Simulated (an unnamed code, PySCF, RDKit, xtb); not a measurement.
# Which structure has the formula N2Se?, part 2 of 2

Given the formula N2Se and nothing else, which arrangement of the atoms is the most stable in the gas at 298.15 K, and what are its properties?

xtb, the unnamed code and PySCF; isolated molecules. Earlier steps stand in the parts before.

### 13 Frequencies after a tight-binding relaxation (GFN2-xTB)

File start.xyz:

```xyz
3
c110a
N      0.000000     0.000000    -1.330659
N      0.000000     0.000000    -0.208061
Se     0.000000     0.000000     1.538720
```

Command:

```bash
$ xtb start.xyz --gfn 2 --ohess tight
```

Output, cut to the lines that bear on the results:

```text
* xtb version 6.7.1
[...]
          :  # basis functions                  18          :
[...]
          :  # electrons                        16          :
[...]
          :  Hamiltonian                  GFN2-xTB          :
[...]
          :  net charge                          0          :
          :  unpaired electrons                  0          :
[...]
   *** convergence criteria satisfied after 12 iterations ***
[...]
   *** GEOMETRY OPTIMIZATION CONVERGED AFTER 6 ITERATIONS ***
[...]
   *** convergence criteria satisfied after 3 iterations ***
[...]
         ::                     SUMMARY                     ::
         :::::::::::::::::::::::::::::::::::::::::::::::::::::
         :: total energy              -8.984772232830 Eh    ::
         :: gradient norm              0.000320088348 Eh/a0 ::
         :: HOMO-LUMO gap              3.272453735792 eV    ::
         ::.................................................::
         :: SCC energy                -9.072168491596 Eh    ::
         :: -> isotropic ES            0.002957017750 Eh    ::
         :: -> anisotropic ES          0.000509408362 Eh    ::
         :: -> anisotropic XC          0.012835934291 Eh    ::
         :: -> dispersion             -0.001316495857 Eh    ::
         :: repulsion energy           0.087396258766 Eh    ::
         :: add. restraining           0.000000000000 Eh    ::
         :: total charge              -0.000000000000 e     ::
         :::::::::::::::::::::::::::::::::::::::::::::::::::::
[...]
         8        2.0000           -0.4138071             -11.2603 (HOMO)
         9                         -0.2935467              -7.9878 (LUMO)
[...]
     #   Z          covCN         q      C6AA      α(0)
     1   7          1.039    -0.131    23.212     6.902
     2   7          1.891     0.187    18.716     6.414
     3  34          0.968    -0.056   228.549    26.494
[...]
molecular dipole:
                 x           y           z       tot (Debye)
 q only:        0.000       0.000       0.108
   full:        0.000       0.000       0.516       1.311
molecular quadrupole (traceless):
[...]
          | TOTAL ENERGY               -8.984772232830 Eh   |
          | TOTAL ENTHALPY             -8.972462209535 Eh   |
          | TOTAL FREE ENERGY          -9.000318062595 Eh   |
          | GRADIENT NORM               0.000320092774 Eh/α |
[...]
```

### 14 Electronic excitations (TD-CAM-B3LYP/def2-SVPD)

An in-house driver calls PySCF's response routines at TD-CAM-B3LYP/def2-SVPD; it has no typed input.

Output:

```text
coarse grid: 17576 points
cycle   1  E = -2510.6680075094  dE = -4.817e-01  |g| = 4.904e-01  |ddm| = 2.560e+00
cycle   2  E = -2510.5577925407  dE =  1.102e-01  |g| = 8.168e-01  |ddm| = 1.126e+00
cycle   3  E = -2510.7301438276  dE = -1.724e-01  |g| = 1.169e-01  |ddm| = 7.666e-01
cycle   4  E = -2510.7313585528  dE = -1.215e-03  |g| = 7.494e-02  |ddm| = 1.584e-01
cycle   5  E = -2510.7325126193  dE = -1.154e-03  |g| = 2.362e-02  |ddm| = 7.293e-02
cycle   6  E = -2510.7326160346  dE = -1.034e-04  |g| = 1.930e-03  |ddm| = 2.038e-02
cycle   7  E = -2510.7326177532  dE = -1.719e-06  |g| = 8.456e-04  |ddm| = 4.207e-03
final grid: 35064 points
cycle   8  E = -2510.7326207793  dE =  2.131e-07  |g| = 1.325e-03  |ddm| = 2.346e-03
cycle   9  E = -2510.7326195762  dE =  1.203e-06  |g| = 2.651e-03  |ddm| = 3.615e-03
cycle  10  E = -2510.7326212334  dE = -1.657e-06  |g| = 2.264e-04  |ddm| = 2.239e-03
cycle  11  E = -2510.7326212439  dE = -1.043e-08  |g| = 3.829e-05  |ddm| = 1.814e-04
cycle  12  E = -2510.7326212444  dE = -5.684e-10  |g| = 1.347e-05  |ddm| = 7.631e-05
converged SCF energy = -2510.7326212444

Static polarisability (au): isotropic 44.308, principal 32.522 32.522 67.881

Singlet excitations
state   eV       nm        f      main configurations
  1   3.9832    311.3   0.00000   H-1->L 0.42, H->L+1 0.42
  2   4.2323    292.9   0.00000   H-1->L+1 0.43, H->L 0.43
  3   4.2323    292.9   0.00000   H->L+1 0.43, H-1->L 0.43
  4   4.9254    251.7   0.00000   H->L+2 0.88
  5   4.9254    251.7   0.00000   H-1->L+2 0.88
  6   6.4838    191.2   0.56100   H->L 0.37, H-1->L+1 0.37
  7   6.7389    184.0   0.09816   H->L+3 0.71, H-1->L+3 0.26
  8   6.7389    184.0   0.09816   H-1->L+3 0.71, H->L+3 0.26

Triplet excitations (Tamm-Dancoff, eV): 3.4365 3.6898 3.6898
```

The roots found:

| excited state | energy (eV) | strength |
| --- | --- | --- |
| 1 | 3.983 | 0.0000 |
| 2 | 4.232 | 0.0000 |
| 3 | 4.232 | 0.0000 |
| 4 | 4.925 | 0.0000 |
| 5 | 4.925 | 0.0000 |
| 6 | 6.484 | 0.5610 |
| 7 | 6.739 | 0.0982 |
| 8 | 6.739 | 0.0982 |

### 15 NMR shieldings (GIAO PBE0/pcSseg-1)

An in-house driver calls PySCF's response routines at GIAO PBE0/pcSseg-1; it has no typed input.

Output:

```text
coarse grid: 17576 points
cycle   1  E = -2510.3071845056  dE = -5.639e-01  |g| = 7.319e-01  |ddm| = 2.186e+00
cycle   2  E = -2510.1294078876  dE =  1.778e-01  |g| = 9.351e-01  |ddm| = 1.083e+00
cycle   3  E = -2510.3028185513  dE = -1.734e-01  |g| = 4.386e-01  |ddm| = 1.134e+00
cycle   4  E = -2510.3477073386  dE = -4.489e-02  |g| = 1.795e-01  |ddm| = 5.169e-01
cycle   5  E = -2510.3530500633  dE = -5.343e-03  |g| = 8.195e-02  |ddm| = 1.481e-01
cycle   6  E = -2510.3543173055  dE = -1.267e-03  |g| = 7.678e-03  |ddm| = 4.722e-02
cycle   7  E = -2510.3543285804  dE = -1.127e-05  |g| = 3.457e-04  |ddm| = 5.575e-03
cycle   8  E = -2510.3543285916  dE = -1.125e-08  |g| = 2.385e-04  |ddm| = 4.748e-04
final grid: 35064 points
cycle   9  E = -2510.3543374239  dE =  9.385e-08  |g| = 6.058e-04  |ddm| = 8.639e-04
cycle  10  E = -2510.3543367162  dE =  7.076e-07  |g| = 1.703e-03  |ddm| = 2.160e-03
cycle  11  E = -2510.3543375328  dE = -8.166e-07  |g| = 1.335e-04  |ddm| = 1.504e-03
cycle  12  E = -2510.3543375370  dE = -4.210e-09  |g| = 1.743e-05  |ddm| = 9.374e-05
cycle  13  E = -2510.3543375370  dE = -5.821e-11  |g| = 1.675e-06  |ddm| = 1.164e-05
converged SCF energy = -2510.3543375370

GIAO shielding tensors (ppm)
atom      isotropic    diamagn.    paramagn.     s11        s22        s33       span
  0 N      -94.294     323.312    -417.606   -313.614   -313.614    344.346    657.960
  1 N      -48.661     330.757    -379.418   -251.583   -251.583    357.185    608.768
  2 Se    1187.524    2997.192   -1809.668    276.631    276.631   3009.311   2732.680
```

Isotropic shieldings (absolute, not shifts; non-relativistic, which misses 10 ppm and more beside bromine and heavier atoms):

| atoms | shielding (ppm) |
| --- | --- |
| N1 | -94.3 |
| N2 | -48.7 |
| Se3 | 1187.5 |

### 16 The cation at the same geometry (PBE0/def2-TZVPD)

File input.yaml:

```yaml
crystal:
  periodic: [false, false, false]
  atoms:
    - {symbol: "N", position_ang: [0.000000, 0.000000, -1.330659]}
    - {symbol: "N", position_ang: [0.000000, 0.000000, -0.208061]}
    - {symbol: Se, position_ang: [0.000000, 0.000000, 1.538720]}
basis:
  gaussian: {orbitals: def2-TZVPD}
total_charge: 1
magnetization: {spin_polarized: true, initial_magnetization: 1}
hamiltonian: {xc: {name: PBE0}}
```

Command:

```bash
$ dft run input.yaml --threads 1 --pin off --max-ram 2610MiB --events-out events.jsonl --progress --plain --runs-dir runs
```

Output:

```text
Warning: RAYON_NUM_THREADS=1 ignored (pool sized by the plan → 1); use --threads N
[... 2 set-up lines as earlier in the session ...]
  parameter a = 0.25
  parameter kappa = 0.804
  parameter beta = 0.06672455060314922
  exchange = (1 - a)*pbe_x(kappa = kappa, mu = beta*pi^2/3) + a*exact_x
  correlation = pbe_c(beta = beta)
811 factors; their error is unknown
mean field evaluation 1: about -68272.9757 eV, gradient 8.4e1 eV
mean field evaluation 2: about -67993.5731 eV, gradient 2.0e2 eV
mean field evaluation 4: about -68305.1334 eV, gradient 2.9e1 eV
mean field evaluation 8: about -68308.5718 eV, gradient 7.0e-2 eV
mean field evaluation 16: about -68308.8734 eV, gradient 3.4e-4 eV
mean field -68308.87336836 eV, -2510.3047948700 hartree, gradient 3.2e-5 eV, S^2 0.759220; 0 other end points of the search recorded, 0 dependent functions left out
reference -68308.87338885 eV, -2510.3047956229 hartree; 24, 23 occupied and 107, 108 virtual orbitals, 811 factors
Total energy: -68308.87338885 eV, -2510.3047956229 hartree
```

Run time: 5.7 s. Hardware: 1 thread of Arm Neoverse V2, shared host.

Difference from the parent: 9.92 eV.

### 17 The anion at the same geometry (PBE0/def2-TZVPD)

File input.yaml:

```yaml
crystal:
  periodic: [false, false, false]
  atoms:
    - {symbol: N, position_ang: [0.000000, 0.000000, -1.330659]}
    - {symbol: "N", position_ang: [0.000000, 0.000000, -0.208061]}
    - {symbol: Se, position_ang: [0.000000, 0.000000, 1.538720]}
basis:
  gaussian:
    orbitals: def2-TZVPD
total_charge: -1
magnetization:
  spin_polarized: true
  initial_magnetization: 1
hamiltonian:
  xc: pbe0
scf:
  lower_state_search: "off"
```

Command:

```bash
$ dft run input.yaml --threads 1 --pin off --max-ram 2610MiB --events-out events.jsonl --progress --plain --runs-dir runs
```

Output, cut to the lines that bear on the results:

```text
Warning: RAYON_NUM_THREADS=1 ignored (pool sized by the plan → 1); use --threads N
[... 2 set-up lines as earlier in the session ...]
[...]
811 factors; their error is unknown
[...]
mean field -68318.40443254 eV, -2510.6550550182 hartree, gradient 3.8e-6 eV, S^2 0.757155; 0 other end points of the search recorded, 0 dependent functions left out
reference -68318.40446459 eV, -2510.6550561958 hartree; 25, 24 occupied and 106, 107 virtual orbitals, 811 factors
Total energy: -68318.40446459 eV, -2510.6550561958 hartree
Checks for a lower state left out: stability, starts, cluster_reference, orbital_swaps, neighbouring_geometries, increment
```

It took 4.5 s on 1 thread of Arm Neoverse V2, shared host.

Parent less the species with the added electron: -0.39 eV. The extra electron isn't bound at this geometry, so the number measures the basis, not the molecule.

### 18 The triplet at the same geometry (PBE0/def2-TZVPD)

File input.yaml:

```yaml
crystal:
  periodic: [false, false, false]
  atoms:
    - {symbol: "N", position_ang: [0.000000, 0.000000, -1.330659]}
    - {symbol: "N", position_ang: [0.000000, 0.000000, -0.208061]}
    - {symbol: Se, position_ang: [0.000000, 0.000000, 1.538720]}
basis:
  gaussian: {orbitals: def2-TZVPD}
magnetization: {spin_polarized: true, initial_magnetization: 2}
hamiltonian: {xc: pbe0}
```

Command:

```bash
$ dft run input.yaml --threads 1 --pin off --max-ram 2610MiB --events-out events.jsonl --progress --plain --runs-dir runs
```

Output, cut to the lines that bear on the results:

```text
Warning: RAYON_NUM_THREADS=1 ignored (pool sized by the plan → 1); use --threads N
[... 7 set-up lines as earlier in the session ...]
811 factors; their error is unknown
mean field evaluation 1: about -68307.4298 eV, gradient 3.9e1 eV
mean field evaluation 2: about -68252.2766 eV, gradient 9.5e1 eV
mean field evaluation 4: about -68313.8958 eV, gradient 1.4e1 eV
mean field evaluation 8: about -68314.5983 eV, gradient 6.1e-2 eV
mean field evaluation 16: about -68314.8991 eV, gradient 9.2e-4 eV
mean field evaluation 32: about -68314.5951 eV, gradient 7.0e-1 eV
mean field -68315.18660544 eV, -2510.5368020532 hartree, gradient 6.8e-6 eV, S^2 2.007637; 4 other end points of the search recorded, 0 dependent functions left out
reference -68315.18664538 eV, -2510.5368035211 hartree; 25, 23 occupied and 106, 108 virtual orbitals, 811 factors
Total energy: -68315.18664538 eV, -2510.5368035211 hartree
```

Wall time 21 s (1 thread of Arm Neoverse V2, shared host); peak memory 0.38 GiB.

It lies 3.61 eV above the singlet.

### 19 Stability of the closed-shell solution (PBE0/def2-SVP)

File input.py:

```python
from pyscf import gto, dft

mol = gto.Mole()
mol.atom = [
    ('N', (0.000000, 0.000000, -1.330659)),
    ('N', (0.000000, 0.000000, -0.208061)),
    ('Se', (0.000000, 0.000000, 1.538720)),
]
mol.max_memory = 1860
mol.spin = 0
mol.basis = 'def2-svp'
mol.verbose = 3
mol.build()

myscf = dft.RKS(mol)
myscf.xc = 'pbe0'
myscf = myscf.density_fit(auxbasis='def2-universal-jkfit')
myscf.max_cycle = 100
myscf.grids.level = 3
myscf.kernel()
if not myscf.converged:
    myscf = myscf.newton().run(myscf.mo_coeff, myscf.mo_occ)

etot = myscf.e_tot
print('E(%s) = %.9f' % ('PBE0', etot))
mo_i, mo_e, stable_i, stable_e = myscf.stability(internal=True, external=True, return_status=True)
print('stable: internal', stable_i, 'external', stable_e)
```

Command:

```bash
$ OMP_NUM_THREADS=1 python input.py
```

Output:

```text
converged SCF energy = -2510.24490271292
E(PBE0) = -2510.244902713
<class 'pyscf.df.df_jk.DFRKS'> wavefunction is stable in the internal stability analysis
<class 'pyscf.df.df_jk.DFRKS'> wavefunction is stable in the real -> complex stability analysis
<class 'pyscf.df.df_jk.DFRKS'> wavefunction is stable in the RHF/RKS -> UHF/UKS stability analysis
stable: internal True external True
```

### 20 Outcome

The summary covers parts 1 to 2.

| quantity | value |
| --- | --- |
| lowest structure found | [N][N][Se] ‡, singlet, C∞v |
| next finalist | N1=N[Se]1, singlet, 26.8 kcal/mol higher in G |
| share at equilibrium, among the finalists | 100.0 % |
| funnel | 5 starts, 3 minima at GFN2-xTB, 6 screening runs, 3 relaxed, 2 ranked |
| harmonic wavenumbers, lowest and highest (PBE0-D3(BJ)/def2-SVP) | 426 and 2277 cm⁻¹ |
| rotational constants, same geometry | 0.1417 cm⁻¹ |
| dipole moment (PBE0/def2-TZVPD) | 0.21 D |
| HOMO energy (PBE0/def2-TZVPD) | -7.54 eV |
| LUMO energy (PBE0/def2-TZVPD) | -1.62 eV |
| HOMO–LUMO gap (PBE0/def2-TZVPD) | 5.92 eV |
| lowest excitation (TD-CAM-B3LYP/def2-SVPD) | 3.98 eV (f = 0.000) |
| lowest triplet excitation, same level, Tamm-Dancoff | 3.44 eV |
| vertical ionisation energy | 9.92 eV |
| vertical electron affinity | -0.39 eV (unbound: the value depends on the basis) |
| vertical triplet less singlet | +3.61 eV |

**Reading.** `[N][N][Se]` ‡ comes out lowest. The margin of 26.8 kcal/mol over the next finalist is beyond the usual error of the last level; it says nothing of structures that weren't ranked. GFN2-xTB, HF/STO-3G, r2SCAN-D4/def2-SVP, PBE0-D3(BJ)/def2-SVP, HF/def2-TZVPP and MP2/def2-TZVPP already put its bonding pattern lowest among the structures in one piece. A candidate that fell apart on refinement lay below the next finalist; fragments are not ranked, and their entropy would favour them further. The search is not exhaustive (a finite list of starts, one conformer a finalist), so a lower isomer can't be ruled out.

‡ marks the bonded skeleton alone, with all bonds drawn single: no Lewis structure was assigned that passes a check against the bond lengths.
